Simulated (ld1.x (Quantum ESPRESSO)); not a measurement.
**Pseudopotential generation for Pa: TM, LDA (PW92)**

Do these settings give a usable potential? It is generated, then checked for transferability, scattering, ghosts and hardness.

Method: ld1.x (Quantum ESPRESSO) 7.5, LDA (PW92), scalar-relativistic.

### 1 The atom and the settings

Typed settings, in words:

```
element                        : protactinium (Pa, Z = 91)
type                           : norm-conserving Troullier–Martins (Kleinman–Bylander form)
frozen core                    : [Xe] 4f14 5d10
valence charge                 : 13
reference configuration        : 5f2 6s2 6p6 6d1 7s1.75 7p0.25
partial waves                  : 6s (bound): rc 2.75 bohr; 6p (bound): rc 2.10 bohr; 5f (bound): rc 1.40 bohr; 6d (bound): rc 2.40 bohr
occupied shells without a wave : 7p, 7s
local potential                : the d channel
core correction                : not asked for
```

### 2 Generating the potential

The input, Pa.in:

```
 &input
   title='Pa', zed=91., rel=1, dft='PW', iswitch=3,
   config='[Rn] 5f2 6d1 7s1.75 7p0.25',
   nld=4, rlderiv=3.00, eminld=-5.0, emaxld=5.0, deld=0.02
 /
 &inputp
   pseudotype=2, tm=.true., lloc=2,
   nlcc=.false.,
   file_pseudopw='Pa.UPF', file_wfcaegen='ae.wfc', file_wfcncgen='nc.wfc', file_beta='beta', file_chi='chi'
 /
4
6S  1  0   2.00   0.00  2.75  2.75  0.0
6P  2  1   6.00   0.00  2.10  2.10  0.0
5F  4  3   2.00   0.00  1.40  1.40  0.0
6D  3  2   1.00   0.00  2.40  2.40  0.0
 &test
   configts(1)='5f2 6s2 6p6 6d1 7s1.75 7p0.25'
 /
```

Launch:

```
$ ld1.x < Pa.in > Pa.out
```

What the program wrote to Pa.out (without the banner and most projector matrices):

```text
     Program LD1 v.7.5
     --------------------------- All-electron run ----------------------------

     Pa
     scalar relativistic calculation

     atomic number is 91.00
     dft =PW   lsd =0 sic =0 latt =0  beta=0.20 tr2=1.0E-14
     Exchange-correlation= PW
                           (   1   4   0   0   0   0   0)
     mesh =1291 r(mesh) = 100.90107 a.u. xmin = -7.00 dx = 0.01250
     1 Ry =  13.60569312 eV, c = 137.03599908

     n l     nl                  e(Ry)          e(Ha)          e(eV)
     1 0     1S 1( 2.00)     -8303.1943     -4151.5972   -112970.7136
     2 0     2S 1( 2.00)     -1546.0852      -773.0426    -21035.5608
     2 1     2P 1( 6.00)     -1288.9467      -644.4733    -17537.0131
     3 0     3S 1( 2.00)      -388.8292      -194.4146     -5290.2914
     3 1     3P 1( 6.00)      -317.2930      -158.6465     -4316.9914
     4 0     4S 1( 2.00)       -98.2826       -49.1413     -1337.2029
     4 1     4P 1( 6.00)       -74.9127       -37.4563     -1019.2388
     3 2     3D 1(10.00)      -254.2892      -127.1446     -3459.7802
     5 0     5S 1( 2.00)       -21.6884       -10.8442      -295.0861
     5 1     5P 1( 6.00)       -14.4956        -7.2478      -197.2220
     4 2     4D 1(10.00)       -51.0898       -25.5449      -695.1124
     6 0     6S 1( 2.00)        -3.4001        -1.7000       -46.2602
     5 2     5D 1(10.00)        -6.8713        -3.4357       -93.4891
     4 3     4F 1(14.00)       -25.6892       -12.8446      -349.5189
     6 1     6P 1( 6.00)        -1.6813        -0.8407       -22.8753
     5 3     5F 1( 2.00)        -0.2088        -0.1044        -2.8405
     6 2     6D 1( 1.00)        -0.2041        -0.1021        -2.7770
     7 0     7S 1( 1.75)        -0.3341        -0.1670        -4.5451
     7 1     7P 1( 0.25)        -0.1045        -0.0522        -1.4217

     final scf error:  9.9E-15 reached in  30 iterations

     Etot =  -54384.453554 Ry,  -27192.226777 Ha, -739938.185722 eV

     Ekin =   63734.322657 Ry,   31867.161328 Ha,  867149.635470 eV
     Encl = -137509.323231 Ry,  -68754.661616 Ha,-1870909.653437 eV
     Eh   =   20288.794622 Ry,   10144.397311 Ha,  276043.113463 eV
     Exc  =    -898.247602 Ry,    -449.123801 Ha,  -12221.281218 eV

     normalization and overlap integrals

     s(1S/1S) =  1.000000  <r> =   0.0139  <r2> =    0.0003  r(max) =   0.0082
     s(2S/2S) =  1.000000  <r> =   0.0582  <r2> =    0.0040  r(max) =   0.0492
     s(2P/2P) =  1.000000  <r> =   0.0541  <r2> =    0.0036  r(max) =   0.0419
     s(3S/3S) =  1.000000  <r> =   0.1503  <r2> =    0.0259  r(max) =   0.1390
     s(3P/3P) =  1.000000  <r> =   0.1543  <r2> =    0.0276  r(max) =   0.1407
     s(4S/4S) =  1.000000  <r> =   0.3260  <r2> =    0.1199  r(max) =   0.3093
     s(4P/4P) =  1.000000  <r> =   0.3509  <r2> =    0.1398  r(max) =   0.3293
     s(3D/3D) =  1.000000  <r> =   0.1403  <r2> =    0.0230  r(max) =   0.1152
     s(5S/5S) =  1.000000  <r> =   0.6814  <r2> =    0.5189  r(max) =   0.6467
     s(5P/5P) =  1.000000  <r> =   0.7679  <r2> =    0.6618  r(max) =   0.7147
     s(4D/4D) =  1.000000  <r> =   0.3644  <r2> =    0.1528  r(max) =   0.3334
     s(6S/6S) =  1.000000  <r> =   1.5066  <r2> =    2.5356  r(max) =   1.3863
     s(5D/5D) =  1.000000  <r> =   0.9070  <r2> =    0.9346  r(max) =   0.8201
     s(4F/4F) =  1.000000  <r> =   0.3623  <r2> =    0.1539  r(max) =   0.2906
     s(6P/6P) =  1.000000  <r> =   1.8629  <r2> =    3.9091  r(max) =   1.6514
     s(5F/5F) =  1.000000  <r> =   1.6077  <r2> =    3.3296  r(max) =   1.1070
     s(6D/6D) =  1.000000  <r> =   3.2868  <r2> =   12.8986  r(max) =   2.4636
     s(7S/7S) =  1.000000  <r> =   4.0809  <r2> =   18.8121  r(max) =   3.4961
     s(7P/7P) =  1.000000  <r> =   6.0107  <r2> =   41.3259  r(max) =   5.0236

     ------------------------ End of All-electron run ------------------------

     --------------------- Generating NC pseudopotential ---------------------

      Generating local pot.: lloc=2, matching radius rcloc =   2.4000

      Wfc   6S  rcut= 2.757  Using Troullier-Martins method

      Wfc   6P  rcut= 2.094  Using Troullier-Martins method

      Wfc   5F  rcut= 1.404  Using Troullier-Martins method

     ------------------- End of pseudopotential generation -------------------

     [... the all-electron block is printed once more ...]


     Computing logarithmic derivative in   2.99041

       Warning: n=1, l=0 expected 0 nodes, found 1
       Setting wfc to zero for this iteration
       (This warning will only be printed once per wavefunction)

     Computing logarithmic derivative in   2.99041
     Computing the partial wave expansion
     R is outside the sphere for l=    0 j= 0.00
     R is outside the sphere for l=    1 j= 0.00
       no projector for channel:   2
     R is outside the sphere for l=    3 j= 0.00

     ---------------------- Testing the pseudopotential ----------------------

     Pa
     scalar relativistic calculation

     atomic number is 91.00   valence charge is 13.00
     dft =PW   lsd =0 sic =0 latt =0  beta=0.20 tr2=1.0E-14
     mesh =1291 r(mesh) = 100.90107 xmin = -7.00 dx = 0.01250

     n l     nl             e AE (Ry)        e PS (Ry)    De AE-PS (Ry)
     4 3     5F   1( 2.00)       -0.20877       -0.20872       -0.00005
     1 0     6S   1( 2.00)       -3.40007       -3.40006       -0.00000
     2 1     6P   1( 6.00)       -1.68131       -1.68131        0.00001
     3 2     6D   1( 1.00)       -0.20410       -0.20410       -0.00000
     2 0     7S   1( 1.75)       -0.33406       -0.38788        0.05382  !
     3 1     7P   1( 0.25)       -0.10450       -0.10557        0.00107

     eps = 1.0E-14  iter = 17

     Etot =  -54384.453554 Ry,  -27192.226777 Ha, -739938.185722 eV
     Etotps =   -87.623459 Ry,     -43.811729 Ha,   -1192.177888 eV

     Ekin =      34.015411 Ry,      17.007706 Ha,     462.803248 eV
     Encl =    -163.602317 Ry,     -81.801159 Ha,   -2225.922921 eV
     Ehrt =      72.593809 Ry,      36.296905 Ha,     987.689089 eV
     Ecxc =     -10.337991 Ry,      -5.168995 Ha,    -140.655529 eV
     Epseu=     -20.292371 Ry,     -10.146186 Ha,    -276.091775 eV

     ---------------------- End of pseudopotential test ----------------------
```

Wall time 3.7 s (1 thread of Intel Xeon 6975P-C, shared host). (Generation and the later configuration tests together.)

All-electron and pseudo partial waves u(r) = r·R(r), from the program's wave files:

| r (bohr) | 6p AE | 6p PS |
| --- | --- | --- |
| 0.138 | -0.1624 | 0.0082 |
| 0.275 | 0.3097 | 0.0328 |
| 0.413 | -0.0586 | 0.0749 |
| 0.550 | -0.4193 | 0.1350 |
| 0.688 | -0.4224 | 0.2152 |
| 0.825 | -0.1840 | 0.3141 |
| 0.963 | 0.1311 | 0.4302 |
| 1.100 | 0.4164 | 0.5540 |
| 1.238 | 0.6341 | 0.6745 |
| 1.375 | 0.7741 | 0.7740 |
| 1.513 | 0.8482 | 0.8400 |
| 1.650 | 0.8694 | 0.8646 |
| 1.788 | 0.8529 | 0.8517 |
| 1.925 | 0.8114 | 0.8113 |
| 2.062 | 0.7547 | 0.7547 |
| 2.200 | 0.6894 | 0.6894 |
| 2.338 | 0.6214 | 0.6214 |
| 2.475 | 0.5547 | 0.5547 |
| 2.613 | 0.4905 | 0.4905 |
| 2.750 | 0.4312 | 0.4312 |
| 2.888 | 0.3765 | 0.3765 |
| 3.025 | 0.3277 | 0.3277 |
| 3.162 | 0.2840 | 0.2840 |
| 3.300 | 0.2451 | 0.2451 |
| 3.438 | 0.2109 | 0.2109 |
| 3.575 | 0.1813 | 0.1813 |

[end of part 1 of 2]
